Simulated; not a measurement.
# Zr3TiO8: a closer look at a trial structure, part 2 of 2

The task, for Zr3TiO8: compute bands, density of states and charges, tighten the relaxation and test it by its phonons.

DFT PBE, scalar-relativistic, plane waves, PAW. The steps go on from the part before.

**4. A stricter relaxation, on the response runs' mesh and smearing**

The input, input.yaml:

```yaml
crystal:
  lattice:
    - [3.4141549984, -3.4227531397, 0.0]
    - [3.4141549984, 3.4227531397, 0.0]
    - [0.0, 0.0, 6.3906145697]
  atoms:
    - { symbol: Zr, position: [0.0, 0.0, 0.5] }
    - { symbol: Zr, position: [0.5, 0.5, 0.245099633] }
    - { symbol: Zr, position: [0.5, 0.5, 0.754900367] }
    - { symbol: Ti, position: [0.0, 0.0, 0.0] }
    - { symbol: O, position: [0.7044446389, 0.7044446389, 0.0] }
    - { symbol: O, position: [0.6940849659, 0.6940849659, 0.5] }
    - { symbol: O, position: [0.8103876122, 0.1896123878, 0.2365827564] }
    - { symbol: O, position: [0.8103876122, 0.1896123878, 0.7634172436] }
    - { symbol: O, position: [0.2955553611, 0.2955553611, 0.0] }
    - { symbol: O, position: [0.3059150341, 0.3059150341, 0.5] }
    - { symbol: O, position: [0.1896123878, 0.8103876122, 0.2365827564] }
    - { symbol: O, position: [0.1896123878, 0.8103876122, 0.7634172436] }
basis:
  ecutwfc: 420
kpoints:
  mp_grid: { grid: [6, 6, 4] }
hamiltonian:
  xc: pbe
scf:
  occupations: { method: fixed }
output:
  forces: true
  stress: true
  eigenvalues: true
relax:
  adjacent_minimum: "off"
  f_tol: 0.001
  max_steps: 60
  cell: { stress_tol: 0.01 }
```

The run is started by

```sh
$ dft run input.yaml --threads 1 --pin off --max-ram 2560MiB --backend cpu --events-out ev --progress --plain --runs-dir out
```

Log, shortened:

```text
Warning: RAYON_NUM_THREADS=1 ignored (pool sized by the plan → 1); use --threads N
[...]
Pseudopotentials: kind: paw
Pseudopotential: Zr, paw, valence charge 12, recommended cutoff 420 eV (normal), Zr.paw
Pseudopotential: Ti, paw, valence charge 12, recommended cutoff 420 eV (normal), Ti.paw
Pseudopotential: O, paw, valence charge 6, recommended cutoff 420 eV (normal), O.paw
Functional definition: PBE
[...]
Crystal: 12 atoms, lattice volume = 149.359 Å³
Basis set: ecut = 420 eV, 2905 PW (Γ), exchange–correlation on 72×72×90 points (8 copies of the dense FFT grid, shifted against one another)
Bands: 60, of which v1, the nominal top of the filled ones, is band 48 counted from 1 (47 counted from 0)
Symmetry: 8 space group operations
Space group: Cmmm (ITA 65), of the structure as read, at distance tolerance 5.3e-5 Å
k-points: 39 of 144
[...]
    - [0.0, 0.0, 6.390166838881988]
  atoms:
    - { symbol: Zr, position: [5.784715933382205e-22, 2.485099464095372e-22, 0.49999999999999994] }
    - { symbol: Zr, position: [0.5000000000000001, 0.5000000000000001, 0.24507378338061156] }
    - { symbol: Zr, position: [0.5000000000000001, 0.5000000000000001, 0.7549262166193884] }
    - { symbol: Ti, position: [5.784715933382205e-22, 2.485099464095372e-22, 0.0] }
    - { symbol: O, position: [0.7044118005305354, 0.7044118005305354, 0.0] }
    - { symbol: O, position: [0.6941056295043965, 0.6941056295043965, 0.49999999999999994] }
    - { symbol: O, position: [0.8103772782551393, 0.18962272174486094, 0.23657038219340926] }
    - { symbol: O, position: [0.8103772782551393, 0.18962272174486094, 0.7634296178065909] }
    - { symbol: O, position: [0.2955881994694646, 0.2955881994694646, 0.0] }
    - { symbol: O, position: [0.30589437049560353, 0.30589437049560353, 0.49999999999999994] }
    - { symbol: O, position: [0.18962272174486094, 0.8103772782551393, 0.23657038219340926] }
    - { symbol: O, position: [0.18962272174486094, 0.8103772782551393, 0.7634296178065909] }
```

Run time: 3.5 min. Hardware: 1 thread of Intel Xeon at 2.50GHz (Skylake/Cascade Lake), shared host; peak memory 0.61 GiB.

The steps of the relaxation:

```csv
step,energy from step 1 (eV/cell),largest force component (eV/Å),pressure (GPa),volume (Å³)
1,0.0000,0.0076,0.00,149.36
2,0.0000,0.0035,0.00,149.36
3,0.0000,0.0017,0.00,149.36
4,0.0000,0.0002,0.00,149.36
5,0.0000,0.0002,0.00,149.36
```

Step 1 is the start. Step 5 repeats the geometry before it on a plane-wave basis chosen anew for that cell, so its energy need not be comparable with the rows above.

Lengths and angles in the start's conventional setting:

|  | before | after | change |
| --- | --- | --- | --- |
| a (Å) | 6.828 | 6.829 | 0.0 % |
| b (Å) | 6.846 | 6.846 | 0.0 % |
| c (Å) | 6.391 | 6.390 | 0.0 % |
| volume (Å³/atom) | 12.45 | 12.45 | 0.0 % |
| shortest distance (Å) | 1.993 | 1.993 | 0.0 % |
| space group (0.01 Å) | Cmmm | Cmmm | same |

Forces and stress were held to the start's 8 operations: a distortion of lower symmetry was not tested.

**5. Phonon dispersion**

The input, input.yaml:

```yaml
crystal:
  lattice:
    - [3.4143368639, -3.422866872, 0.0]
    - [3.4143368639, 3.422866872, 0.0]
    - [0.0, 0.0, 6.3901668389]
  atoms:
    - { symbol: Zr, position: [0.0, 0.0, 0.5] }
    - { symbol: Zr, position: [0.5, 0.5, 0.2450737834] }
    - { symbol: Zr, position: [0.5, 0.5, 0.7549262166] }
    - { symbol: Ti, position: [0.0, 0.0, 0.0] }
    - { symbol: O, position: [0.7044118005, 0.7044118005, 0.0] }
    - { symbol: O, position: [0.6941056295, 0.6941056295, 0.5] }
    - { symbol: O, position: [0.8103772783, 0.1896227217, 0.2365703822] }
    - { symbol: O, position: [0.8103772783, 0.1896227217, 0.7634296178] }
    - { symbol: O, position: [0.2955881995, 0.2955881995, 0.0] }
    - { symbol: O, position: [0.3058943705, 0.3058943705, 0.5] }
    - { symbol: O, position: [0.1896227217, 0.8103772783, 0.2365703822] }
    - { symbol: O, position: [0.1896227217, 0.8103772783, 0.7634296178] }
basis:
  ecutwfc: 420
kpoints:
  mp_grid: { grid: [6, 6, 4] }
hamiltonian:
  xc: pbe
scf:
  occupations: { method: fixed }
output:
  eigenvalues: true
phonons:
  method: dfpt
  dielectric: true
  rigid_motions: translations
  qmesh: [2, 2, 1]
  temperatures: { t_max: 1000, t_step: 100 }
  qpath:
    path:
      - [[0.0, 0.0, 0.0], [-0.5, 0.5, 0.0], [-0.49875552, 0.50124448, 0.0]]
      - [[0.49875552, 0.49875552, 0.0], [0.0, 0.0, 0.0], [0.0, 0.0, 0.5], [0.49875552, 0.49875552, 0.5]]
      - [[-0.49875552, 0.50124448, 0.5], [-0.5, 0.5, 0.5], [-0.5, 0.5, 0.0]]
      - [[0.0, 0.0, 0.0], [0.0, 0.5, 0.0], [0.0, 0.5, 0.5], [0.0, 0.0, 0.5], [-0.5, 0.5, 0.5]]
    npoints: 8
```

The run is started by

```sh
$ dft run input.yaml --threads 1 --pin off --max-ram 2560MiB --backend cpu --events-out ev --progress --plain --runs-dir out
```

Log:

```text
Warning: phonons: the dynamical matrix that this run interpolates holds no multipole term above the dipole-dipole one, and a site of this crystal is no centre of inversion, so its interpolated transverse optical and acoustic branches and sound speeds can stay off near Gamma, and the density of states and the thermodynamics with them. What a run solves at a wave vector of phonons.qpoints, Gamma apart, where the deck admits one, is free of this, and under fd what a larger phonons.supercell samples
Warning: RAYON_NUM_THREADS=1 ignored (pool sized by the plan → 1); use --threads N
[... 10 set-up lines as earlier in the session ...]
Crystal: 12 atoms, lattice volume = 149.361 Å³
Basis set: ecut = 420 eV, 2905 PW (Γ), exchange–correlation on 72×72×90 points (8 copies of the dense FFT grid, shifted against one another)
Bands: 60, of which v1, the nominal top of the filled ones, is band 48 counted from 1 (47 counted from 0)
[... 1 set-up line as earlier in the session ...]
k-points: 76 of 144 (irreducible under 1 space group operation, time reversal used)
[... 10 set-up lines as earlier in the session ...]
SCF iter   1: F=—  HF=-19610.113242 eV  |F-HF|=—  |Δ(HF+E_count)|=         —  Δρ=2.39e-3  dr2=6.85e-3  ethr=1.77e-3  ⟨swp⟩=3.1  Hψ=15047  notcnv=0  defer=630
preconditioner: auto → Resta (q_TF=auto, 2.535 Å⁻¹)  ε∞=4.5  [insulator: Δε(μ)=2.559 eV  Ē_g=14.642 eV  n_scr=36 (ndim 8)  ℏωp=27.5 eV  f_vac=0.027  ε∞_Penn≈4.5]
SCF iter   2: F=—  HF=-19610.112269 eV  |F-HF|=—  |Δ(HF+E_count)|=   9.73e-4  Δρ=1.20e-3  dr2=1.31e-3  ethr=7.14e-6  ⟨swp⟩=2.0  Hψ=8976  notcnv=0  defer=756
SCF iter   3: F=—  HF=-19610.112538 eV  |F-HF|=—  |Δ(HF+E_count)|=   2.68e-4  Δρ=5.62e-4  dr2=3.94e-4  ethr=1.37e-6  ⟨swp⟩=2.0  Hψ=6093  notcnv=0  defer=760
SCF iter   4: F=—  HF=-19610.112627 eV  |F-HF|=—  |Δ(HF+E_count)|=   8.96e-5  Δρ=2.19e-4  dr2=8.35e-5  ethr=4.10e-7  ⟨swp⟩=2.0  Hψ=7507  notcnv=0  defer=747
SCF iter   5: F=—  HF=-19610.112625 eV  |F-HF|=—  |Δ(HF+E_count)|=   2.49e-6  Δρ=8.21e-5  dr2=8.78e-6  ethr=8.70e-8  ⟨swp⟩=2.0  Hψ=7574  notcnv=0  defer=598
SCF iter   6: F=—  HF=-19610.112632 eV  |F-HF|=—  |Δ(HF+E_count)|=   7.33e-6  Δρ=3.83e-5  dr2=1.96e-6  ethr=9.15e-9  ⟨swp⟩=2.0  Hψ=6425  notcnv=0  defer=476
SCF iter   7: F=—  HF=-19610.112631 eV  |F-HF|=—  |Δ(HF+E_count)|=   1.28e-6  Δρ=1.06e-5  dr2=1.30e-7  ethr=2.04e-9  ⟨swp⟩=2.0  Hψ=6283  notcnv=0  defer=476
SCF iter   8: F=—  HF=-19610.112631 eV  |F-HF|=—  |Δ(HF+E_count)|=   1.42e-7  Δρ=3.59e-6  dr2=1.71e-8  ethr=1.36e-10  ⟨swp⟩=2.0  Hψ=6204  notcnv=0  defer=476
SCF iter   9: F=—  HF=-19610.112631 eV  |F-HF|=—  |Δ(HF+E_count)|=   1.27e-8  Δρ=2.70e-6  dr2=1.04e-8  ethr=1.78e-11  ⟨swp⟩=2.0  Hψ=6510  notcnv=0  defer=476
SCF iter  10: F=—  HF=-19610.112631 eV  |F-HF|=—  |Δ(HF+E_count)|=  9.24e-10  Δρ=6.13e-7  dr2=5.37e-10  ethr=1.08e-11  ⟨swp⟩=2.0  Hψ=6285  notcnv=0  defer=476
SCF iter  11: F=-19610.112631 eV  HF=-19610.112631 eV  |F-HF|=7.28e-12  |Δ(HF+E_count)|=  5.17e-10  Δρ=1.08e-7  dr2=1.88e-11  ethr=1.00e-12  ⟨swp⟩=12.9  Hψ=26723  notcnv=0
SCF 1 converged in 11 iterations: F = -19610.112631 eV  dr2 = 1.88e-11
NSCF: frozen V_eff on 2 k-points
DFPT response loops at Γ: preconditioner auto → Resta (q_TF=auto, 2.535 Å⁻¹)  ε∞=4.8 (no band partly filled); β = 1.00, the filter's whole step (`scf.mixing.beta` (0.50) is not read by the response loops at its default; to damp them type it under 1.00, their step now; it binds the ground state too); Broyden in place of MSR1
the run's response loops start from zero, take more passes and end by a threshold: the memory limit or budget leaves too little room for the subspace of the ground state's own states beside the solves, or none could be made (phonons.method)
WARN: field response: ε∞, Z* and everything formed from them stand on the 6×6×4 k-mesh, whose period is 18.19 times the interband length at k = (0.0000, 0.0000, 0.0000), direct gap 2.605 eV, 14 or more, which is no proof that they serve; for the points inside a basis there was no room: the run's memory limit does not hold the making of the basis
```

It took 65 min on 1 thread of Intel Xeon at 2.50GHz (Skylake/Cascade Lake), shared host.

Time ran out before the run ended; nothing from it is used below.

**6. Zone-centre modes**

Edit input.yaml of step 5 so:

```diff
@@ -32,10 +32 @@
   rigid_motions: translations
-  qmesh: [2, 2, 1]
-  temperatures: { t_max: 1000, t_step: 100 }
-  qpath:
-    path:
-      - [[0.0, 0.0, 0.0], [-0.5, 0.5, 0.0], [-0.49875552, 0.50124448, 0.0]]
-      - [[0.49875552, 0.49875552, 0.0], [0.0, 0.0, 0.0], [0.0, 0.0, 0.5], [0.49875552, 0.49875552, 0.5]]
-      - [[-0.49875552, 0.50124448, 0.5], [-0.5, 0.5, 0.5], [-0.5, 0.5, 0.0]]
-      - [[0.0, 0.0, 0.0], [0.0, 0.5, 0.0], [0.0, 0.5, 0.5], [0.0, 0.0, 0.5], [-0.5, 0.5, 0.5]]
-    npoints: 8
```

The run is started by

```sh
$ dft run input.yaml --threads 1 --pin off --max-ram 2560MiB --backend cpu --events-out ev --progress --plain --runs-dir out
```

Log:

```text
Warning: RAYON_NUM_THREADS=1 ignored (pool sized by the plan → 1); use --threads N
[... 10 set-up lines as earlier in the session ...]
Crystal: 12 atoms, lattice volume = 149.361 Å³
Basis set: ecut = 420 eV, 2905 PW (Γ), exchange–correlation on 72×72×90 points (8 copies of the dense FFT grid, shifted against one another)
Bands: 60, of which v1, the nominal top of the filled ones, is band 48 counted from 1 (47 counted from 0)
[... 1 set-up line as earlier in the session ...]
k-points: 76 of 144 (irreducible under 1 space group operation, time reversal used)
[... 10 set-up lines as earlier in the session ...]
SCF iter   1: F=—  HF=-19610.113242 eV  |F-HF|=—  |Δ(HF+E_count)|=         —  Δρ=2.39e-3  dr2=6.85e-3  ethr=1.77e-3  ⟨swp⟩=3.1  Hψ=15047  notcnv=0  defer=630
preconditioner: auto → Resta (q_TF=auto, 2.535 Å⁻¹)  ε∞=4.5  [insulator: Δε(μ)=2.559 eV  Ē_g=14.642 eV  n_scr=36 (ndim 8)  ℏωp=27.5 eV  f_vac=0.027  ε∞_Penn≈4.5]
SCF iter   2: F=—  HF=-19610.112269 eV  |F-HF|=—  |Δ(HF+E_count)|=   9.73e-4  Δρ=1.20e-3  dr2=1.31e-3  ethr=7.14e-6  ⟨swp⟩=2.0  Hψ=8976  notcnv=0  defer=756
SCF iter   3: F=—  HF=-19610.112538 eV  |F-HF|=—  |Δ(HF+E_count)|=   2.68e-4  Δρ=5.62e-4  dr2=3.94e-4  ethr=1.37e-6  ⟨swp⟩=2.0  Hψ=6093  notcnv=0  defer=760
SCF iter   4: F=—  HF=-19610.112627 eV  |F-HF|=—  |Δ(HF+E_count)|=   8.96e-5  Δρ=2.19e-4  dr2=8.35e-5  ethr=4.10e-7  ⟨swp⟩=2.0  Hψ=7507  notcnv=0  defer=747
SCF iter   5: F=—  HF=-19610.112625 eV  |F-HF|=—  |Δ(HF+E_count)|=   2.49e-6  Δρ=8.21e-5  dr2=8.78e-6  ethr=8.70e-8  ⟨swp⟩=2.0  Hψ=7574  notcnv=0  defer=598
SCF iter   6: F=—  HF=-19610.112632 eV  |F-HF|=—  |Δ(HF+E_count)|=   7.33e-6  Δρ=3.83e-5  dr2=1.96e-6  ethr=9.15e-9  ⟨swp⟩=2.0  Hψ=6425  notcnv=0  defer=476
SCF iter   7: F=—  HF=-19610.112631 eV  |F-HF|=—  |Δ(HF+E_count)|=   1.28e-6  Δρ=1.06e-5  dr2=1.30e-7  ethr=2.04e-9  ⟨swp⟩=2.0  Hψ=6283  notcnv=0  defer=476
SCF iter   8: F=—  HF=-19610.112631 eV  |F-HF|=—  |Δ(HF+E_count)|=   1.42e-7  Δρ=3.59e-6  dr2=1.71e-8  ethr=1.36e-10  ⟨swp⟩=2.0  Hψ=6204  notcnv=0  defer=476
SCF iter   9: F=—  HF=-19610.112631 eV  |F-HF|=—  |Δ(HF+E_count)|=   1.27e-8  Δρ=2.70e-6  dr2=1.04e-8  ethr=1.78e-11  ⟨swp⟩=2.0  Hψ=6510  notcnv=0  defer=476
SCF iter  10: F=—  HF=-19610.112631 eV  |F-HF|=—  |Δ(HF+E_count)|=  9.24e-10  Δρ=6.13e-7  dr2=5.37e-10  ethr=1.08e-11  ⟨swp⟩=2.0  Hψ=6285  notcnv=0  defer=476
SCF iter  11: F=-19610.112631 eV  HF=-19610.112631 eV  |F-HF|=7.28e-12  |Δ(HF+E_count)|=  5.17e-10  Δρ=1.08e-7  dr2=1.88e-11  ethr=1.00e-12  ⟨swp⟩=12.9  Hψ=26723  notcnv=0
SCF 1 converged in 11 iterations: F = -19610.112631 eV  dr2 = 1.88e-11
NSCF: frozen V_eff on 2 k-points
DFPT response loops at Γ: preconditioner auto → Resta (q_TF=auto, 2.535 Å⁻¹)  ε∞=4.8 (no band partly filled); β = 1.00, the filter's whole step (`scf.mixing.beta` (0.50) is not read by the response loops at its default; to damp them type it under 1.00, their step now; it binds the ground state too); Broyden in place of MSR1
the run's response loops start from zero, take more passes and end by a threshold: the memory limit or budget leaves too little room for the subspace of the ground state's own states beside the solves, or none could be made (phonons.method)
WARN: field response: ε∞, Z* and everything formed from them stand on the 6×6×4 k-mesh, whose period is 18.19 times the interband length at k = (0.0000, 0.0000, 0.0000), direct gap 2.605 eV, 14 or more, which is no proof that they serve; for the points inside a basis there was no room: the run's memory limit does not hold the making of the basis
```

It took 22 min on 1 thread of Intel Xeon at 2.50GHz (Skylake/Cascade Lake), shared host.

The run hit its time limit, so its numbers aren't used.

**7. What came out**

The summary covers parts 1 to 2.

```
quantity                          value
     gap  2.55 eV, indirect on the path
```

The gap is 2.55 eV, with the valence top at Γ and the conduction bottom at Y on the path. Of the projected weight, the top eV of the valence band is O 2p (96 %), and the lowest eV of the conduction band Ti 3d (73 %).
